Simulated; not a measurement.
# Na+ + BrNa (Na₂Br+): an exchange reaction of three atoms

Aim: map the energy of Na+ + BrNa (the system Na + BrNa), charge +1 over two coordinates, and find its wells, ridges and stiffness.

The runs use an electronic-structure code; RKS PBE0-D4/def2-SVPD.

### Step 1. Reference: NaBr by itself

Contents of input.yaml:

```yaml
crystal:
  periodic: [false, false, false]
  atoms:
    - { symbol: Br, position_ang: [0.0, 0.0, 0.0] }
    - { symbol: Na, position_ang: [2.86, 0.0, 0.0] }
basis:
  gaussian: { orbitals: def2-SVPD }
hamiltonian:
  xc: pbe0
  dispersion: d4
output:
  forces: true
relax:
  f_tol: 0.003
  max_steps: 120
```

On the command line:

```console
dft run input.yaml --threads 1 --pin off --max-ram 2560MiB --backend cpu --events-out ev --progress --plain --runs-dir out
```

The program printed, shortened:

```text
Warning: RAYON_NUM_THREADS=1 ignored (pool sized by the plan → 1); use --threads N
[...]
Functional definition: PBE0
[...]
577 factors; integrals over basis functions are off by at most 2.6e-4 eV
[...]
mean field -74443.54379353 eV, -2735.7497747659 hartree, gradient 1.6e-5 eV, S^2 0.000000; 0 other end points of the search recorded, 0 dependent functions left out
[...]
reference -74443.54383248 eV, -2735.7497761973 hartree; 23, 23 occupied and 36, 36 virtual orbitals, 577 factors
relax step   1: F+E_penalty+E_count = -74443.55975384 eV  Δ(F+E_penalty+E_count) = +0.000e0 eV  max|allowed force component| = 1.045e0 eV/Å  Δτ_max = 0.0000 Å  (24 SCF iters, accepted)
[...]
relax step   5: F+E_penalty+E_count = -74443.76993332 eV  Δ(F+E_penalty+E_count) = -1.700e-3 eV  max|allowed force component| = 5.889e-2 eV/Å  Δτ_max = 0.0188 Å  (28 SCF iters, accepted)
[...]
relax step   6: F+E_penalty+E_count = -74443.77023652 eV  Δ(F+E_penalty+E_count) = -3.032e-4 eV  max|allowed force component| = 2.878e-3 eV/Å  Δτ_max = 0.0055 Å  (22 SCF iters, accepted)
577 factors; integrals over basis functions are off by at most 2.2e-4 eV
[...]
mean field -74443.75463891 eV, -2735.7575231906 hartree, gradient 2.5e-5 eV, S^2 0.000000; 1 other end points of the search recorded, 0 dependent functions left out
[...]
reference -74443.75467739 eV, -2735.7575246047 hartree; 23, 23 occupied and 36, 36 virtual orbitals, 577 factors
Total energy: -74443.77027500 eV, -2735.7580978063 hartree
Atom 0 at     0.165704     0.000000    -0.000000 Å, force     0.002878    -0.000000     0.000000 eV/Å
Atom 1 at     2.694296    -0.000000     0.000000 Å, force    -0.002878     0.000000     0.000000 eV/Å
Dipole moment:     1.902538     0.000000     0.000000 e Å
```

Run time: 12 s. Hardware: 1 thread of Arm Neoverse V1, shared host; peak memory 0.11 GiB.

The steps of the relaxation: (the energy doesn't fall at every step)

| step | energy from step 1 (eV) | largest force component (eV/Å) |
| --- | --- | --- |
| 1 | 0.0000 | 1.0452 |
| 2 | -0.1382 | 0.7268 |
| 3 | -0.1110 | 1.2988 |
| 4 | -0.2085 | 0.1445 |
| 5 | -0.2102 | 0.0589 |
| 6 | -0.2105 | 0.0029 |

The bond:

| bond | before (Å) | after (Å) | change (Å) |
| --- | --- | --- | --- |
| Br1–Na2 | 2.860 | 2.529 | -0.331 |

### Step 2. The grid

- distance Na1–Br2: 17 values from 2.288 to 4.688 Å
- distance Br2–Na3: 17 values from 2.288 to 4.688 Å

Nothing else is relaxed (the angle Na1–Br2–Na3 is fixed at 180 degrees). Energies count from Na with charge +1 far from the relaxed BrNa (each part in its own basis). Points are written as (first, second).

Of the runs on the grid, 1 are shown in the steps below; the others differ only in the two coordinates.

### Step 3. The run at (2.684 Å, 2.684 Å)

Contents of input.yaml:

```yaml
crystal:
  periodic: [false, false, false]
  atoms:
    - { symbol: Na, position_ang: [-2.684, 0.0, 0.0] }
    - { symbol: Br, position_ang: [0.0, 0.0, 0.0] }
    - { symbol: Na, position_ang: [2.684, 0.0, 0.0] }
total_charge: 1
basis:
  gaussian: { orbitals: def2-SVPD }
hamiltonian:
  xc: pbe0
  dispersion: d4
output:
  forces: true
```

On the command line:

```console
dft run input.yaml --threads 1 --pin off --max-ram 2560MiB --backend cpu --events-out ev --progress --plain --runs-dir out
```

The program printed, shortened:

```text
Warning: RAYON_NUM_THREADS=1 ignored (pool sized by the plan → 1); use --threads N
[...]
[... 1 set-up line as earlier in the session ...]
[...]
711 factors; integrals over basis functions are off by at most 6.4e-4 eV
[...]
mean field -78851.81612194 eV, -2897.7507948008 hartree, gradient 5.5e-5 eV, S^2 0.000000; 0 other end points of the search recorded, 0 dependent functions left out
[...]
reference -78851.81618420 eV, -2897.7507970888 hartree; 28, 28 occupied and 49, 49 virtual orbitals, 711 factors
Total energy: -78851.85168057 eV, -2897.7521015562 hartree
Atom 0 at    -2.684000     0.000000     0.000000 Å, force     0.158123    -0.000000     0.000000 eV/Å
Atom 1 at     0.000000     0.000000     0.000000 Å, force     0.000000     0.000000    -0.000000 eV/Å
Atom 2 at     2.684000     0.000000     0.000000 Å, force    -0.158123    -0.000000     0.000000 eV/Å
Dipole moment:    -0.000000    -0.000000     0.000000 e Å
```

It took 3 s on 1 thread of Arm Neoverse V1, shared host; peak memory 0.14 GiB.

That is −185 kJ/mol from the zero.

### Step 4. Energy over the grid

153 points were computed, 136 more follow by symmetry. Energies in kJ/mol, from Na with charge +1 far from the relaxed BrNa (each part in its own basis); the table lists every other line.

```tsv
distance Br2–Na3 (Å) ↓, distance Na1–Br2 (Å) →	2.288	2.449	2.684	2.959	3.263	3.591	3.939	4.306	4.688
4.688	−55	−78	−79	−61	−34	−5	24	50	72
4.306	−69	−92	−95	−77	−51	−24	4	29	50
3.939	−86	−110	−113	−97	−72	−46	−19	4	24
3.591	−106	−129	−134	−119	−95	−71	−46	−24	−5
3.263	−124	−149	−154	−140	−118	−95	−72	−51	−34
2.959	−142	−167	−173	−160	−140	−119	−97	−77	−61
2.684	−152	−177	−185	−173	−154	−134	−113	−95	−79
2.449	−143	−170	−177	−167	−149	−129	−110	−92	−78
2.288	−117	−143	−152	−142	−124	−106	−86	−69	−55
```

The largest force on an atom (eV/Å) at each point:

| distance Br2–Na3 (Å) ↓, distance Na1–Br2 (Å) → | 2.288 | 2.449 | 2.684 | 2.959 | 3.263 | 3.591 | 3.939 | 4.306 | 4.688 |
| --- | --- | --- | --- | --- | --- | --- | --- | --- | --- |
| 4.688 | 2.63 | 1.08 | 0.41 | 0.88 | 0.91 | 0.91 | 0.80 | 0.66 | 0.54 |
| 4.306 | 2.75 | 1.20 | 0.46 | 0.85 | 0.87 | 0.88 | 0.76 | 0.63 | 0.66 |
| 3.939 | 2.88 | 1.34 | 0.57 | 0.80 | 0.83 | 0.83 | 0.72 | 0.76 | 0.80 |
| 3.591 | 2.98 | 1.46 | 0.66 | 0.75 | 0.77 | 0.79 | 0.83 | 0.88 | 0.91 |
| 3.263 | 2.98 | 1.47 | 0.63 | 0.70 | 0.72 | 0.77 | 0.83 | 0.87 | 0.91 |
| 2.959 | 2.99 | 1.49 | 0.61 | 0.66 | 0.70 | 0.75 | 0.80 | 0.85 | 0.88 |
| 2.684 | 2.56 | 1.07 | 0.16 | 0.61 | 0.63 | 0.66 | 0.57 | 0.46 | 0.41 |
| 2.449 | 2.51 | 0.98 | 1.07 | 1.49 | 1.47 | 1.46 | 1.34 | 1.20 | 1.08 |
| 2.288 | 2.56 | 2.51 | 2.56 | 2.99 | 2.98 | 2.98 | 2.88 | 2.75 | 2.63 |

### Step 5. Summary of results

```
                       quantity                                                                               value
                   lowest point                                                     (2.684 Å, 2.684 Å), −185 kJ/mol
         highest computed point                                     (4.688 Å, 4.688 Å), 256 kJ/mol above the lowest
largest force on an atom (eV/Å)  0.16 at (2.684 Å, 2.684 Å) to 3.03 at (2.288 Å, 3.107 Å); 0.16 at the lowest point
        time for the whole task                                                     17 min on 1 thread, shared host
```

In words: The lowest computed point is at (2.684 Å, 2.684 Å), −185 kJ/mol from Na with charge +1 far from the relaxed BrNa (each part in its own basis). No other kind of well shows on this grid. The highest computed point, (4.688 Å, 4.688 Å), lies 256 kJ/mol above the lowest. Round the minimum the two coordinates are nearly uncoupled. 
